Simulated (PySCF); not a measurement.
# C2H8BClS: core binding energies at several levels of theory, part 3 of 4

PySCF 2.14.0. Atoms count from 0. Earlier steps stand in the parts before.

### Step 8. Core-electron binding energies: SCAN, X2C

The job: settings as JSON, then the geometry in Å.

```
{"job": {"kind": "xps", "basis": "pcX-1"}, "charge": 0, "multiplicity": 1}
C     -1.487544    -1.065302    -1.205969
S     -0.641864    -0.065063     0.027473
C     -1.124411     1.587345    -0.494643
B      1.251609    -0.181380    -0.504669
Cl     1.375543     0.282804    -2.289869
H     -2.570380    -0.899922    -1.133285
H     -1.098199    -0.806525    -2.201009
H     -1.254148    -2.113315    -0.976203
H     -2.216109     1.687887    -0.435327
H     -0.647076     2.290096     0.200791
H     -0.750604     1.761385    -1.513821
H      1.506877    -1.349431    -0.286989
H      1.778285     0.618484     0.243707
```

Method: delta-SCF UKS SCAN, pcX-1 on the ionised atom, pcseg-1 elsewhere, spin-free X2C.

The program printed:

```text
ground state, core basis on atom 0 (C), 128 functions
  cycle   1  E = -966.47211384  |g| = 3.85e-01
  cycle   2  E = -966.45751033  |g| = 4.61e-01
  cycle   3  E = -966.51854445  |g| = 6.11e-02
  cycle   4  E = -966.51963634  |g| = 1.83e-02
  cycle   5  E = -966.51972722  |g| = 7.04e-03
  cycle   6  E = -966.51974257  |g| = 1.84e-03
  cycle   7  E = -966.51974084  |g| = 4.86e-04
  E(ground) = -966.54369766 Eh
hole in C 1s of atom 0
  cycle   1  E = -955.22049707  |g| = 1.50e+00
  cycle   2  E = -953.07738560  |g| = 2.30e+00
  cycle   3  E = -955.52408717  |g| = 6.27e-01
  cycle   4  E = -955.74070354  |g| = 2.89e-01
  cycle   5  E = -955.78424104  |g| = 9.95e-02
  cycle   6  E = -955.78884598  |g| = 2.15e-02
  cycle   7  E = -955.78912285  |g| = 6.68e-03
  cycle   8  E = -955.78915284  |g| = 3.60e-03
  cycle   9  E = -955.78916325  |g| = 1.45e-03
  cycle  10  E = -955.78916672  |g| = 5.96e-04
  cycle  11  E = -955.78916619  |g| = 2.12e-04
  E(ion) = -955.81372345 Eh   <S^2> = 0.7736   hole on atom = 1.000   binding energy = 291.977 eV
ground state, core basis on atom 1 (S), 140 functions
  cycle   1  E = -966.66614670  |g| = 2.63e-01
  cycle   2  E = -966.66564522  |g| = 6.58e-02
  cycle   3  E = -966.66489329  |g| = 8.50e-02
  cycle   4  E = -966.66682845  |g| = 4.78e-03
  cycle   5  E = -966.66683054  |g| = 2.96e-03
  cycle   6  E = -966.66683223  |g| = 2.83e-04
  E(ground) = -966.67462972 Eh
hole in S 1s of atom 1
  cycle   1  E = -874.36191315  |g| = 5.08e+00
  cycle   2  E = -872.53063123  |g| = 2.77e+00
  cycle   3  E = -870.09697449  |g| = 2.51e+00
  cycle   4  E = -875.49077567  |g| = 3.64e-01
  cycle   5  E = -875.46062202  |g| = 4.39e-01
  cycle   6  E = -875.57562345  |g| = 3.15e-02
  cycle   7  E = -875.57596330  |g| = 2.48e-02
  cycle   8  E = -875.57628323  |g| = 4.98e-03
  cycle   9  E = -875.57629637  |g| = 9.91e-04
  cycle  10  E = -875.57629735  |g| = 3.39e-04
  E(ion) = -875.57670937 Eh   <S^2> = 0.7516   hole on atom = 1.000   binding energy = 2478.901 eV
hole in S 2p of atom 1
  cycle   1  E = -959.91960731  |g| = 1.53e+00
  cycle   2  E = -957.99196238  |g| = 2.02e+00
  cycle   3  E = -960.00150624  |g| = 7.14e-01
  cycle   4  E = -960.35691460  |g| = 8.26e-02
  cycle   5  E = -960.35764159  |g| = 7.50e-02
  cycle   6  E = -960.36049003  |g| = 1.73e-02
  cycle   7  E = -960.36064013  |g| = 6.89e-03
  cycle   8  E = -960.36067050  |g| = 1.94e-03
  cycle   9  E = -960.36067371  |g| = 1.05e-03
  cycle  10  E = -960.36067462  |g| = 4.72e-04
  E(ion) = -960.37574666 Eh   <S^2> = 0.7533   hole on atom = 1.001   binding energy = 171.401 eV
  2p3/2 = 171.176 eV   2p1/2 = 172.420 eV
ground state, core basis on atom 3 (B), 128 functions
  cycle   1  E = -966.51792810  |g| = 4.62e-02
  cycle   2  E = -966.51742592  |g| = 5.81e-02
  cycle   3  E = -966.51840199  |g| = 6.79e-03
  cycle   4  E = -966.51841119  |g| = 3.06e-03
  cycle   5  E = -966.51841570  |g| = 4.60e-04
  E(ground) = -966.54416329 Eh
hole in B 1s of atom 3
  cycle   1  E = -958.91517082  |g| = 1.17e+00
  cycle   2  E = -957.84593267  |g| = 1.76e+00
  cycle   3  E = -959.26669244  |g| = 3.49e-01
  cycle   4  E = -959.32725104  |g| = 1.47e-01
  cycle   5  E = -959.33934783  |g| = 3.65e-02
  cycle   6  E = -959.33999409  |g| = 1.46e-02
  cycle   7  E = -959.34011699  |g| = 6.77e-03
  cycle   8  E = -959.34015416  |g| = 2.57e-03
  cycle   9  E = -959.34016256  |g| = 1.41e-03
  cycle  10  E = -959.34016490  |g| = 6.18e-04
  cycle  11  E = -959.34016386  |g| = 2.03e-04
  E(ion) = -959.36428075 Eh   <S^2> = 0.7801   hole on atom = 1.000   binding energy = 195.375 eV
ground state, core basis on atom 4 (Cl), 140 functions
  cycle   1  E = -966.70148148  |g| = 3.15e-01
  cycle   2  E = -966.70164679  |g| = 3.14e-02
  cycle   3  E = -966.70165561  |g| = 1.43e-02
  cycle   4  E = -966.70167241  |g| = 5.18e-03
  cycle   5  E = -966.70167763  |g| = 7.74e-04
  cycle   6  E = -966.70168059  |g| = 1.81e-04
  E(ground) = -966.70966592 Eh
hole in Cl 1s of atom 4
  cycle   1  E = -861.54495320  |g| = 5.47e+00
  cycle   2  E = -862.19954764  |g| = 2.05e+00
  cycle   3  E = -862.64381172  |g| = 5.85e-01
  cycle   4  E = -862.76509666  |g| = 1.91e-01
  cycle   5  E = -862.78340261  |g| = 7.31e-02
  cycle   6  E = -862.78616166  |g| = 1.92e-02
  cycle   7  E = -862.78632950  |g| = 6.87e-03
  cycle   8  E = -862.78635380  |g| = 1.73e-03
  cycle   9  E = -862.78635589  |g| = 5.75e-04
  cycle  10  E = -862.78635563  |g| = 1.42e-04
  E(ion) = -862.80401507 Eh   <S^2> = 0.7521   hole on atom = 1.000   binding energy = 2827.417 eV
hole in Cl 2p of atom 4
  cycle   1  E = -958.67938889  |g| = 1.70e+00
  cycle   2  E = -958.80523029  |g| = 1.14e+00
  cycle   3  E = -959.12031100  |g| = 1.73e-01
  cycle   4  E = -959.13142365  |g| = 1.07e-01
  cycle   5  E = -959.13839517  |g| = 2.30e-02
  cycle   6  E = -959.13868027  |g| = 4.57e-03
  cycle   7  E = -959.13869139  |g| = 1.55e-03
  cycle   8  E = -959.13869269  |g| = 4.49e-04
  E(ion) = -959.15748219 Eh   <S^2> = 0.7515   hole on atom = 1.001   binding energy = 205.505 eV
  2p3/2 = 204.918 eV   2p1/2 = 206.560 eV
```

Wall time 25 s (1 thread of Arm Neoverse V2, shared host); peak memory 0.52 GiB.

The holes in one table. −ε is the ground-state orbital energy:

| hole | stands for | environment | ΔSCF (eV; 2p as the shell's mean) | −ε (eV) | ⟨S²⟩ |
| --- | --- | --- | --- | --- | --- |
| C1s on C0 | C0, C2 | methyl carbon bonded to S | 291.98 | 275.1 | 0.774 |
| S1s on S1 | S1 | sulfur bonded to 2 C, B | 2478.90 | 2416.8 | 0.752 |
| S2p on S1 | S1 | sulfur bonded to 2 C, B | 171.59 | 159.9 | 0.753 |
| B1s on B3 | B3 | boron bonded to Cl, S, 2 H | 195.37 | 180.0 | 0.780 |
| Cl1s on Cl4 | Cl4 | chlorine bonded to B | 2827.42 | 2762.5 | 0.752 |
| Cl2p on Cl4 | Cl4 | chlorine bonded to B | 205.47 | 192.3 | 0.751 |

Each hole run stands for the others of its class of like atoms.

With the spin-orbit splitting: S1 2p3/2 171.18, 2p1/2 172.42 eV; Cl4 2p3/2 204.92, 2p1/2 206.56 eV. The table gives each 2p level as the mean over the whole 2p shell (two parts 2p3/2, one part 2p1/2), which differs a little from the single hole in the log.

### Step 9. X-ray photoelectron lines: SCAN, X2C

Settings changed since step 8:

```diff
@@ -1,2 +1,2 @@
-{"job": {"kind": "xps", "basis": "pcX-1"}, "charge": 0, "multiplicity": 1}
+{"job": {"kind": "xps", "basis": "def2-TZVP"}, "charge": 0, "multiplicity": 1}
 C     -1.487544    -1.065302    -1.205969
```

With the program's defaults for keys left out, this is: delta-SCF UKS SCAN, def2-TZVP on the ionised atom, pcseg-1 elsewhere, spin-free X2C.

The program printed:

```text
ground state, core basis on atom 0 (C), 135 functions
  cycle   1  E = -966.48996108  |g| = 3.89e-01
  cycle   2  E = -966.47415737  |g| = 4.71e-01
  cycle   3  E = -966.53754938  |g| = 6.29e-02
  cycle   4  E = -966.53869011  |g| = 1.82e-02
  cycle   5  E = -966.53878148  |g| = 7.29e-03
  cycle   6  E = -966.53879699  |g| = 1.96e-03
  cycle   7  E = -966.53879802  |g| = 5.02e-04
  cycle   8  E = -966.53879661  |g| = 1.75e-04
  E(ground) = -966.56332854 Eh
hole in C 1s of atom 0
  cycle   1  E = -955.23796718  |g| = 1.47e+00
  cycle   2  E = -953.04643446  |g| = 2.19e+00
  cycle   3  E = -955.50183104  |g| = 6.54e-01
  cycle   4  E = -955.74985908  |g| = 2.82e-01
  cycle   5  E = -955.78838311  |g| = 1.07e-01
  cycle   6  E = -955.79389512  |g| = 2.34e-02
  cycle   7  E = -955.79422272  |g| = 6.55e-03
  cycle   8  E = -955.79425350  |g| = 4.05e-03
  cycle   9  E = -955.79426572  |g| = 1.62e-03
  cycle  10  E = -955.79426845  |g| = 7.20e-04
  cycle  11  E = -955.79426875  |g| = 2.47e-04
  E(ion) = -955.81889848 Eh   <S^2> = 0.7725   hole on atom = 1.000   binding energy = 292.371 eV
ground state, core basis on atom 1 (S), 137 functions
  cycle   1  E = -966.56334948  |g| = 4.34e-02
  cycle   2  E = -966.56305807  |g| = 5.17e-02
  cycle   3  E = -966.56378481  |g| = 7.60e-03
  cycle   4  E = -966.56379893  |g| = 2.52e-03
  cycle   5  E = -966.56380098  |g| = 9.30e-04
  cycle   6  E = -966.56380066  |g| = 2.43e-04
  E(ground) = -966.57446410 Eh
hole in S 1s of atom 1
  cycle   1  E = -874.24218377  |g| = 3.45e+00
  cycle   2  E = -870.58850196  |g| = 3.06e+00
  cycle   3  E = -869.91310972  |g| = 2.47e+00
  cycle   4  E = -875.22862277  |g| = 3.90e-01
  cycle   5  E = -875.18822900  |g| = 4.73e-01
  cycle   6  E = -875.32242153  |g| = 3.16e-02
  cycle   7  E = -875.32265522  |g| = 2.68e-02
  cycle   8  E = -875.32303759  |g| = 3.84e-03
  cycle   9  E = -875.32304571  |g| = 9.45e-04
  cycle  10  E = -875.32304531  |g| = 3.61e-04
  E(ion) = -875.32800136 Eh   <S^2> = 0.7517   hole on atom = 1.000   binding energy = 2482.943 eV
hole in S 2p of atom 1
  cycle   1  E = -959.81459796  |g| = 1.47e+00
  cycle   2  E = -956.41456154  |g| = 2.58e+00
  cycle   3  E = -959.90034772  |g| = 6.96e-01
  cycle   4  E = -960.23918536  |g| = 1.38e-01
  cycle   5  E = -960.24615326  |g| = 7.90e-02
  cycle   6  E = -960.24944130  |g| = 1.53e-02
  cycle   7  E = -960.24955219  |g| = 8.07e-03
  cycle   8  E = -960.24959347  |g| = 1.87e-03
  cycle   9  E = -960.24959554  |g| = 1.06e-03
  cycle  10  E = -960.24959708  |g| = 6.23e-04
  cycle  11  E = -960.24959697  |g| = 2.16e-04
  E(ion) = -960.26760241 Eh   <S^2> = 0.7536   hole on atom = 1.001   binding energy = 171.618 eV
  2p3/2 = 171.388 eV   2p1/2 = 172.612 eV
ground state, core basis on atom 3 (B), 135 functions
  cycle   1  E = -966.53312566  |g| = 4.50e-02
  cycle   2  E = -966.53244313  |g| = 6.30e-02
  cycle   3  E = -966.53361089  |g| = 6.39e-03
  cycle   4  E = -966.53362243  |g| = 1.42e-03
  cycle   5  E = -966.53362319  |g| = 3.75e-04
  E(ground) = -966.55908417 Eh
hole in B 1s of atom 3
  cycle   1  E = -958.92840635  |g| = 1.15e+00
  cycle   2  E = -957.88681688  |g| = 1.65e+00
  cycle   3  E = -959.24212495  |g| = 4.02e-01
  cycle   4  E = -959.33126778  |g| = 1.30e-01
  cycle   5  E = -959.34059029  |g| = 4.08e-02
  cycle   6  E = -959.34149171  |g| = 1.41e-02
  cycle   7  E = -959.34162230  |g| = 4.94e-03
  cycle   8  E = -959.34165146  |g| = 2.74e-03
  cycle   9  E = -959.34166280  |g| = 1.31e-03
  cycle  10  E = -959.34166526  |g| = 5.91e-04
  cycle  11  E = -959.34166526  |g| = 1.47e-04
  E(ion) = -959.36623851 Eh   <S^2> = 0.7766   hole on atom = 1.000   binding energy = 195.727 eV
ground state, core basis on atom 4 (Cl), 137 functions
  cycle   1  E = -966.54854616  |g| = 4.19e-02
  cycle   2  E = -966.54858708  |g| = 2.67e-02
  cycle   3  E = -966.54870097  |g| = 8.68e-03
  cycle   4  E = -966.54871854  |g| = 2.37e-03
  cycle   5  E = -966.54872112  |g| = 2.73e-04
  E(ground) = -966.55572196 Eh
hole in Cl 1s of atom 4
  cycle   1  E = -861.38265003  |g| = 3.72e+00
  cycle   2  E = -861.84188626  |g| = 1.66e+00
  cycle   3  E = -862.33265071  |g| = 5.07e-01
  cycle   4  E = -862.46284289  |g| = 1.58e-01
  cycle   5  E = -862.47596569  |g| = 6.83e-02
  cycle   6  E = -862.47862550  |g| = 9.55e-03
  cycle   7  E = -862.47866139  |g| = 5.01e-03
  cycle   8  E = -862.47867427  |g| = 1.04e-03
  cycle   9  E = -862.47867349  |g| = 3.75e-04
  E(ion) = -862.49838977 Eh   <S^2> = 0.7518   hole on atom = 1.000   binding energy = 2831.544 eV
hole in Cl 2p of atom 4
  cycle   1  E = -958.51745977  |g| = 1.62e+00
  cycle   2  E = -958.55417689  |g| = 1.11e+00
  cycle   3  E = -958.93155393  |g| = 2.39e-01
  cycle   4  E = -958.96161463  |g| = 1.13e-01
  cycle   5  E = -958.96905827  |g| = 3.11e-02
  cycle   6  E = -958.96958078  |g| = 6.16e-03
  cycle   7  E = -958.96959737  |g| = 2.09e-03
  cycle   8  E = -958.96960211  |g| = 6.81e-04
  cycle   9  E = -958.96960080  |g| = 1.98e-04
  E(ion) = -958.98766420 Eh   <S^2> = 0.7513   hole on atom = 1.001   binding energy = 205.937 eV
  2p3/2 = 205.363 eV   2p1/2 = 206.984 eV
```

It took 28 s on 1 thread of Arm Neoverse V2, shared host; peak memory 0.52 GiB.

The holes in one table. −ε is the ground-state orbital energy:

| hole | stands for | environment | ΔSCF (eV; 2p as the shell's mean) | −ε (eV) | ⟨S²⟩ |
| --- | --- | --- | --- | --- | --- |
| C1s on C0 | C0, C2 | methyl carbon bonded to S | 292.37 | 275.1 | 0.773 |
| S1s on S1 | S1 | sulfur bonded to 2 C, B | 2482.94 | 2417.9 | 0.752 |
| S2p on S1 | S1 | sulfur bonded to 2 C, B | 171.80 | 160.0 | 0.754 |
| B1s on B3 | B3 | boron bonded to Cl, S, 2 H | 195.73 | 180.0 | 0.777 |
| Cl1s on Cl4 | Cl4 | chlorine bonded to B | 2831.54 | 2763.2 | 0.752 |
| Cl2p on Cl4 | Cl4 | chlorine bonded to B | 205.90 | 192.5 | 0.751 |

Each hole run stands for the others of its class of like atoms.

With the spin-orbit splitting: S1 2p3/2 171.39, 2p1/2 172.61 eV; Cl4 2p3/2 205.36, 2p1/2 206.98 eV. The table gives each 2p level as the mean over the whole 2p shell (two parts 2p3/2, one part 2p1/2), which differs a little from the single hole in the log.

(Part 3 of 4 ends here.)
